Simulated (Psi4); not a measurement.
# BHOF2 (SMILES OB(F)F): M06-2X/def2-SVPD

What is the vertical ionisation energy of BHOF2 at M06-2X/def2-SVPD? 

Program for the calculation: Psi4 1.11.

1 further run of the same task is left out (it didn't finish).

**1. Starting point**

BHOF2 has 5 atoms, charge 0, and is taken as a singlet. As SMILES, `OB(F)F`. The shape is that of a PBE0-D4/def2-TZVP optimisation.

Bond lengths: O1–B2 1.345 Å, B2–F3 1.317 Å, B2–F4 1.327 Å, O1–H5 0.960 Å. Angles: O1–B2–F3 119.5°, O1–B2–F4 122.2°, F3–B2–F4 118.3°, B2–O1–H5 113.5°.

**2. A single-point energy at M06-2X/def2-SVPD**

bf2ho.inp

```
memory 2.2 GB

molecule mol {
  O      0.07300012     1.89114342     0.32939816
  B      0.19985743    -0.64715561     0.25928932
  F      1.38144649    -1.86493292     2.08002155
  F     -0.83059132    -1.98785960    -1.59366273
  H     -0.82371272     2.60880471    -1.07502740
  units au
  symmetry c1
}

set {
  reference rks
  puream true
  e_convergence 1e-09
  d_convergence 1e-08
  scf_type pk
  dft_radial_points 99
  dft_spherical_points 590
}

energy("m06-2x/def2-SVPD")
print_variables()
```

The run is started by

```bash
psi4 bf2ho.inp bf2ho.out -n 1
```

bf2ho.out:

```text
Psi4 1.11 release

   => Loading Basis Set <=

    Name: DEF2-SVPD
    Role: ORBITAL
    Keyword: BASIS

         ---------------------------------------------------------
                                   SCF
                              RKS Reference
                        1 Threads,   2098 MiB Core
         ---------------------------------------------------------

  ==> Geometry <==

    Molecular point group: c1
    Full point group: C1

    Geometry (in Bohr), charge = 0, multiplicity = 1:

       Center              X                  Y                   Z               Mass
    ------------   -----------------  -----------------  -----------------  -----------------
         O           -0.123990619937     2.609891620202     0.082766203289    15.994914619570
         B            0.002866690063     0.071592590202     0.012657363289    11.009305360000
         F            1.184455750063    -1.146184719798     1.833389593289    18.998403162730
         F           -1.027582059937    -1.269111399798    -1.840294686711    18.998403162730
         H           -1.020703459937     3.327552910202    -1.321659356711     1.007825032230

  Running in c1 symmetry.

  Rotational constants: A =      0.34436  B =      0.33633  C =      0.17015 [cm^-1]
  Rotational constants: A =  10323.59218  B =  10082.88986  C =   5100.91072 [MHz]
  Nuclear repulsion =  112.725598750141998

  Charge       = 0
  Multiplicity = 1
  Electrons    = 32
  Nalpha       = 16
  Nbeta        = 16

  ==> Algorithm <==

  SCF Algorithm Type is PK.
  DIIS enabled.
  MOM disabled.
  Fractional occupation disabled.
  Guess Type is SAD.
  Energy threshold   = 1.00e-09
  Density threshold  = 1.00e-08
  Integral threshold = 1.00e-12

  ==> Primary Basis <==

  Basis Set: DEF2-SVPD
    Blend: DEF2-SVPD
    Number of shells: 39
    Number of basis functions: 97
    Number of Cartesian functions: 105
    Spherical Harmonics?: true
    Max angular momentum: 2

  ==> DFT Potential <==

   => LibXC <=

    Version 7.1.2

   => Composite Functional: M06-2X <=

    Deriv               =              1
    GGA                 =           TRUE
    Meta                =           TRUE

    Exchange Hybrid     =           TRUE
    MP2 Hybrid          =          FALSE

   => Exchange Functionals <=

    1.0000   XC_HYB_MGGA_X_M06_2X

   => Exact (HF) Exchange <=

    0.5400               HF

   => Correlation Functionals <=

    1.0000   XC_MGGA_C_M06_2X

   => LibXC Density Thresholds  <==

    XC_MGGA_C_M06_2X:  1.00E-12
    XC_HYB_MGGA_X_M06_2X:  1.00E-15

   => Molecular Quadrature <=

    Radial Scheme          =       TREUTLER
    Pruning Scheme         =           NONE
    Nuclear Scheme         =       TREUTLER

    Blocking Scheme        =         OCTREE
    BS radius alpha        =              1
    Pruning alpha          =              1
    Radial Points          =             99
    Spherical Points       =            590
    Total Points           =         283254
    Total Blocks           =           2117
    Max Points             =            256
    Max Functions          =             96
    Weights Tolerance      =       1.00E-15

  ==> Integral Setup <==

  Using in-core PK algorithm.
   Calculation information:
      Number of atoms:                   5
      Number of AO shells:              39
      Number of primitives:             65
      Number of atomic orbitals:       105
      Number of basis functions:        97

      Integral cutoff                 1.00e-12
      Number of threads:                 1

  Performing in-core PK
  Using 22595762 doubles for integral storage.
  We computed 300982 shell quartets total.
  Whereas there are 304590 unique shell quartets.

  ==> DiskJK: Disk-Based J/K Matrices <==

    J tasked:                  Yes
    K tasked:                  Yes
    wK tasked:                  No
    Memory [MiB]:              675
    Schwarz Cutoff:          1E-12

  Cached 33.3% of DFT collocation blocks in 0.608 [GiB].

  Minimum eigenvalue in the overlap matrix is 5.1046867104E-04.
  Reciprocal condition number of the overlap matrix is 6.8116786363E-05.
    Using symmetric orthogonalization.

  ==> Pre-Iterations <==

  SCF Guess: Superposition of Atomic Densities via on-the-fly atomic UHF (no occupation information).

   -------------------------
    Irrep   Nso     Nmo
   -------------------------
     A         97      97
   -------------------------
    Total      97      97
   -------------------------

  ==> Iterations <==

                        Total Energy        Delta E     RMS |[F,P]|

   @RKS iter SAD:  -299.56552910857090   -2.99566e+02   0.00000e+00
   @RKS iter   1:  -300.09214453232892   -5.26615e-01   6.54405e-03 ADIIS/DIIS
   @RKS iter   2:  -300.06273976516275    2.94048e-02   7.29079e-03 ADIIS/DIIS
   @RKS iter   3:  -300.23224786948441   -1.69508e-01   4.36650e-04 ADIIS/DIIS
   @RKS iter   4:  -300.23279425890951   -5.46389e-04   2.09076e-04 ADIIS/DIIS
   @RKS iter   5:  -300.23292527782985   -1.31019e-04   3.84885e-05 DIIS
   @RKS iter   6:  -300.23293095763069   -5.67980e-06   6.78312e-06 DIIS
   @RKS iter   7:  -300.23293113746126   -1.79831e-07   7.84346e-07 DIIS
   @RKS iter   8:  -300.23293114030992   -2.84865e-09   5.46830e-07 DIIS
   @RKS iter   9:  -300.23293114119457   -8.84654e-10   1.27593e-07 DIIS
   @RKS iter  10:  -300.23293114125539   -6.08225e-11   1.28178e-08 DIIS
   @RKS iter  11:  -300.23293114125738   -1.98952e-12   2.61750e-09 DIIS
  Energy and wave function converged.

  ==> Post-Iterations <==

   Electrons on quadrature grid:
      Ntotal   =   32.0000003984 ; deviation = 3.984e-07

    Orbital Energies [Eh]
    ---------------------

    Doubly Occupied:

       1A    -25.279006     2A    -25.272674     3A    -19.683201
       4A     -7.197732     5A     -1.371044     6A     -1.339832
       7A     -1.171255     8A     -0.701143     9A     -0.671742
      10A     -0.640166    11A     -0.603301    12A     -0.564994
      13A     -0.541825    14A     -0.529647    15A     -0.488894
      16A     -0.463601

    Virtual:

      17A      0.000052    18A      0.053678    19A      0.081415
      20A      0.085545    21A      0.104647    22A      0.115904
      23A      0.119743    24A      0.138533    25A      0.178229
      26A      0.186185    27A      0.191922    28A      0.196982
      29A      0.233082    30A      0.241222    31A      0.251468
      32A      0.265210    33A      0.296849    34A      0.322539
      35A      0.329460    36A      0.347088    37A      0.354145
      38A      0.389563    39A      0.409368    40A      0.411790
      41A      0.429049    42A      0.483912    43A      0.507048
      44A      0.540387    45A      0.547747    46A      0.553815
      47A      0.573870    48A      0.625601    49A      0.625913
      50A      0.679729    51A      0.701949    52A      0.716425
      53A      0.765041    54A      0.773832    55A      0.819555
      56A      0.827026    57A      0.856920    58A      0.886210
      59A      0.915877    60A      1.017016    61A      1.024349
      62A      1.121002    63A      1.229685    64A      1.347316
      65A      1.432779    66A      1.476195    67A      1.527322
      68A      1.584936    69A      1.609205    70A      1.663086
      71A      1.664271    72A      1.720037    73A      1.733564
      74A      1.837887    75A      1.848398    76A      1.881716
      77A      1.930532    78A      2.010830    79A      2.062588
      80A      2.185186    81A      2.215061    82A      2.376337
      83A      2.969665    84A      3.063396    85A      3.107758
      86A      3.357979    87A      3.390870    88A      3.398803
      89A      3.418535    90A      3.449139    91A      3.471829
      92A      3.539997    93A      3.576269    94A      3.759815
      95A      3.886824    96A      3.976869    97A      4.063136

    Final Occupation by Irrep:
              A
    DOCC [    16 ]
    NA   [    16 ]
    NB   [    16 ]

  @RKS Final Energy:  -300.23293114125738

   => Energetics <=

    Nuclear Repulsion Energy =            112.7255987501419980
    One-Electron Energy =                -639.4191253756888500
    Two-Electron Energy =                 242.7501198872005830
    DFT Exchange-Correlation Energy =     -16.2895244029111481
    Empirical Dispersion Energy =           0.0000000000000000
    VV10 Nonlocal Energy =                  0.0000000000000000
    Total Energy =                       -300.2329311412573816

Computation Completed

Properties will be evaluated at   0.000000,   0.000000,   0.000000 [a0]

Properties computed using the SCF density matrix

 Multipole Moments:

 ------------------------------------------------------------------------------------
     Multipole            Electronic (a.u.)      Nuclear  (a.u.)        Total (a.u.)
 ------------------------------------------------------------------------------------

 L = 1.  Multiply by 2.5417464519 to convert [e a0] to [Debye]
 Dipole X            :          0.2469686           -0.5864318           -0.3394632
 Dipole Y            :         -2.3161607            2.8269837            0.5108230
 Dipole Z            :          0.1531210           -0.6583888           -0.5052677
 Magnitude           :                                                    0.7946514

 ------------------------------------------------------------------------------------

	total time  =         36 seconds =       0.60 minutes

  Variable Map:
  ----------------------------------------------------------------------------
  "CURRENT ENERGY"              =>    -300.232931141257
  "CURRENT REFERENCE ENERGY"    =>    -300.232931141257
  "DD SOLVATION ENERGY"         =>       0.000000000000
  "DFT FUNCTIONAL TOTAL ENERGY" =>    -300.232931141257
  "DFT TOTAL ENERGY"            =>    -300.232931141257
  "DFT VV10 ENERGY"             =>       0.000000000000
  "DFT XC ENERGY"               =>     -16.289524402911
  "GRID ELECTRONS ALPHA"        =>      16.000000199225
  "GRID ELECTRONS BETA"         =>      16.000000199225
  "GRID ELECTRONS TOTAL"        =>      32.000000398450
  "NUCLEAR REPULSION ENERGY"    =>     112.725598750142
  "ONE-ELECTRON ENERGY"         =>    -639.419125375689
  "PCM POLARIZATION ENERGY"     =>       0.000000000000
  "PE ENERGY"                   =>       0.000000000000
  "SCF ITERATION ENERGY"        =>    -300.232931141257
  "SCF ITERATIONS"              =>      11.000000000000
  "SCF TOTAL ENERGY"            =>    -300.232931141257
  "TWO-ELECTRON ENERGY"         =>     242.750119887201
  "XC GRID RADIAL POINTS"       =>      99.000000000000
  "XC GRID SPHERICAL POINTS"    =>     590.000000000000
  "XC GRID TOTAL POINTS"        =>  283254.000000000000

  Array Variable Map:
  ----------------------------------------------------------------------------
  "CURRENT DIPOLE"              =>      -0.339463182030 ... -0.505267705479 1 by 3
  "SCF DIPOLE"                  =>      -0.339463182030 ... -0.505267705479 1 by 3
  "SCF TOTAL ENERGIES"          =>    -299.565529108571 ... -300.232931141257 1 by 12

    Psi4 run time: 0:00:35.86
```

Wall time 38 s (1 thread of Intel Xeon Platinum 8259CL at 2.50GHz (Skylake/Cascade Lake), shared host); peak memory 1 GiB.

(Part 1 of 2 ends here.)
